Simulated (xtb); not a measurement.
# C3H9PSi (SMILES C=CC[SiH2]P): GFN1-xTB

We compute an optimisation with harmonic vibrations of C3H9PSi. 

Program for the calculation: xtb 6.7.1.

10 further runs of the same task are left out: 10 set aside as unsound or not needed.

### Step 1. The system as given

C3H9PSi has 14 atoms, charge 0, and is taken as a singlet. As SMILES, `C=CC[SiH2]P`. The coordinates come from a GFN2-xTB relaxation. This is one conformer, not always the lowest. The run starts from this shape.

Bond lengths: C1–C2 1.322 Å, C2–C3 1.487 Å, C3–Si4 1.924 Å, Si4–P5 2.242 Å, C1–H6 1.079 Å, C1–H7 1.077 Å, C2–H8 1.083 Å, C3–H9 1.090 Å, C3–H10 1.091 Å, Si4–H11 1.467 Å, Si4–H12 1.467 Å, P5–H13 1.383 Å, P5–H14 1.385 Å. Some angles: C1–C2–C3 124.5°, C2–C3–Si4 110.9°, C3–Si4–P5 112.1°, C1–C2–H8 120.0°, C3–C2–H8 115.5°, C2–C1–H6 121.7°, C2–C1–H7 122.2°, C2–C3–H9 109.9°, C2–C3–H10 110.0°, Si4–C3–H9 108.9°.

### Step 2. An optimisation with harmonic vibrations at GFN1-xTB

input.xyz

```xyz
14

C     -0.57736     1.89487     0.46700
C     -1.06515     0.66880     0.54756
C     -0.99055    -0.34018    -0.54209
Si     0.39858    -1.62478    -0.19460
P      2.39849    -0.64978     0.08128
H     -0.11355     2.26147    -0.43526
H     -0.63006     2.58855     1.28876
H     -1.52491     0.32818     1.46667
H     -1.94272    -0.86366    -0.62979
H     -0.79116     0.15387    -1.49446
H      0.48475    -2.54930    -1.32973
H      0.09691    -2.35938     1.03841
H      1.91680     0.40937     0.82906
H      2.33994     0.08198    -1.09280
```

On the command line:

```sh
$ xtb input.xyz --gfn1 --ohess vtight > run.log 2> xtb.err
```

What it wrote:

```text
* xtb version 6.7.1
[...]
[WARNING] Please study the warnings concerning your input carefully
-1- prog_main_parseArguments: The use of '--gfn1' is discouraged, please use '--gfn 1' next time
########################################################################
[...]
          :  # basis functions                  50          :
[...]
          :  # electrons                        30          :
[...]
          :  Hamiltonian                  GFN1-xTB          :
[...]
          :  net charge                          0          :
          :  unpaired electrons                  0          :
[...]
   *** convergence criteria satisfied after 10 iterations ***
[...]
   *** GEOMETRY OPTIMIZATION CONVERGED AFTER 30 ITERATIONS ***
[...]
   *** convergence criteria satisfied after 3 iterations ***
[...]
         ::                     SUMMARY                     ::
         :::::::::::::::::::::::::::::::::::::::::::::::::::::
         :: total energy             -15.658078113345 Eh    ::
         :: gradient norm              0.000035493472 Eh/a0 ::
         :: HOMO-LUMO gap              4.603500142321 eV    ::
         ::.................................................::
         :: SCC energy               -15.854348030200 Eh    ::
         :: -> electrostatic           0.002972585118 Eh    ::
         :: repulsion energy           0.202347290820 Eh    ::
         :: dispersion energy         -0.006077373964 Eh    ::
         :: halogen bond corr.         0.000000000000 Eh    ::
         :: add. restraining           0.000000000000 Eh    ::
         :: total charge               0.000000000000 e     ::
         :::::::::::::::::::::::::::::::::::::::::::::::::::::
[...]
        15        2.0000           -0.4049607             -11.0195 (HOMO)
        16                         -0.2357852              -6.4160 (LUMO)
[...]
     #   Z sym  total        # sym  WBO       # sym  WBO       # sym  WBO
 ---------------------------------------------------------------------------
     1   6 C    3.993 --     2 C    1.934     6 H    0.979     7 H    0.978
     2   6 C    3.993 --     1 C    1.934     3 C    1.010     8 H    0.971
     3   6 C    3.964 --     2 C    1.010     4 Si   0.973    10 H    0.932
                             9 H    0.931
     4  14 Si   4.378 --     5 P    1.209     3 C    0.973    12 H    0.928
                            11 H    0.926
     5  15 P    3.164 --     4 Si   1.209    14 H    0.924    13 H    0.924
     6   1 H    1.005 --     1 C    0.979
     7   1 H    1.007 --     1 C    0.978
     8   1 H    1.003 --     2 C    0.971
     9   1 H    1.004 --     3 C    0.931
    10   1 H    1.004 --     3 C    0.932
    11   1 H    0.990 --     4 Si   0.926
[...]
 projected vibrational frequencies (cm⁻¹)
eigval :       -0.00    -0.00    -0.00     0.00     0.00     0.00
eigval :       54.17    64.04    96.01   139.38   182.74   370.58
eigval :      403.58   485.90   538.30   563.52   583.19   678.32
eigval :      696.83   740.90   777.72   851.41   875.26   930.73
eigval :      999.73  1006.59  1139.55  1140.59  1170.62  1282.91
eigval :     1395.65  1425.48  1691.30  2155.21  2159.72  2245.75
eigval :     2285.81  2933.71  2959.17  3077.07  3104.46  3150.18
 reduced masses (amu)
[...]
         ::                  THERMODYNAMIC                  ::
         :::::::::::::::::::::::::::::::::::::::::::::::::::::
         :: total free energy         -15.590542692033 Eh   ::
         ::.................................................::
         :: total energy              -15.658078113345 Eh   ::
         :: zero point energy           0.101050574230 Eh   ::
         :: G(RRHO) w/o ZPVE           -0.033515152919 Eh   ::
         :: G(RRHO) contrib.            0.067535421312 Eh   ::
         :::::::::::::::::::::::::::::::::::::::::::::::::::::
[...]
          | TOTAL ENERGY              -15.658078113345 Eh   |
          | TOTAL ENTHALPY            -15.547444647415 Eh   |
          | TOTAL FREE ENERGY         -15.590542692033 Eh   |
          | GRADIENT NORM               0.000035486005 Eh/α |
[...]
```

Standard error:

```text
normal termination of xtb
```

It also wrote xtbopt.xyz:

```text
14
 energy: -15.658078113345 gnorm: 0.000035493472 xtb: 6.7.1
C           -0.60768837875912        1.87446532245477        0.51078084876290
C           -1.15179138811351        0.66465515702559        0.53014534929629
C           -1.00734888550971       -0.35233949307012       -0.56974440121838
Si           0.46662141004596       -1.55048037804229       -0.19782113348675
P            2.48989473672534       -0.69148230373494        0.02927249662337
H           -0.03227819320747        2.23701719103369       -0.33192267566996
H           -0.73015539221360        2.56732012754723        1.33221292345352
H           -1.72133455972668        0.33919461126077        1.39745694694618
H           -1.95602038359057       -0.89643713799923       -0.67032820319753
H           -0.85241138995894        0.16984475173307       -1.52552542905159
H            0.45229761302867       -2.54846927998099       -1.26329527007739
H            0.10246633114667       -2.27904197620606        1.01393191077859
H            2.10389181094326        0.36095233773709        0.86359247613990
H            2.44386666927687        0.10481107020641       -1.11874583935156
```

Wall time 2.3 s (1 thread of Intel Xeon Platinum 8259CL at 2.50GHz (Skylake/Cascade Lake), shared host).

### Step 3. Results

At GFN1-xTB:

```
                   quantity          value
    total energy at the end   -15.65808 Eh
              dipole moment         1.26 D
                HOMO energy      -11.02 eV
                LUMO energy       -6.42 eV
              HOMO–LUMO gap        4.60 eV
          dispersion energy  -15.96 kJ/mol
 lowest harmonic wavenumber        54 cm⁻¹
highest harmonic wavenumber      3150 cm⁻¹
          zero-point energy   265.3 kJ/mol
```

In words: At the final geometry: Bond lengths: C1–C2 1.327 Å, C2–C3 1.505 Å, C3–Si4 1.936 Å, Si4–P5 2.210 Å, C1–H6 1.083 Å, C1–H7 1.082 Å, C2–H8 1.087 Å, C3–H9 1.098 Å, C3–H10 1.100 Å, Si4–H11 1.460 Å, Si4–H12 1.460 Å, P5–H13 1.397 Å, P5–H14 1.398 Å. Some angles: C1–C2–C3 124.5°, C2–C3–Si4 110.5°, C3–Si4–P5 118.4°, C1–C2–H8 120.0°, C3–C2–H8 115.5°, C2–C1–H6 122.3°, C2–C1–H7 121.8°, C2–C3–H9 108.6°, C2–C3–H10 109.1°, Si4–C3–H9 111.6°. All 36 modes are real, so the shape is a minimum at this level.
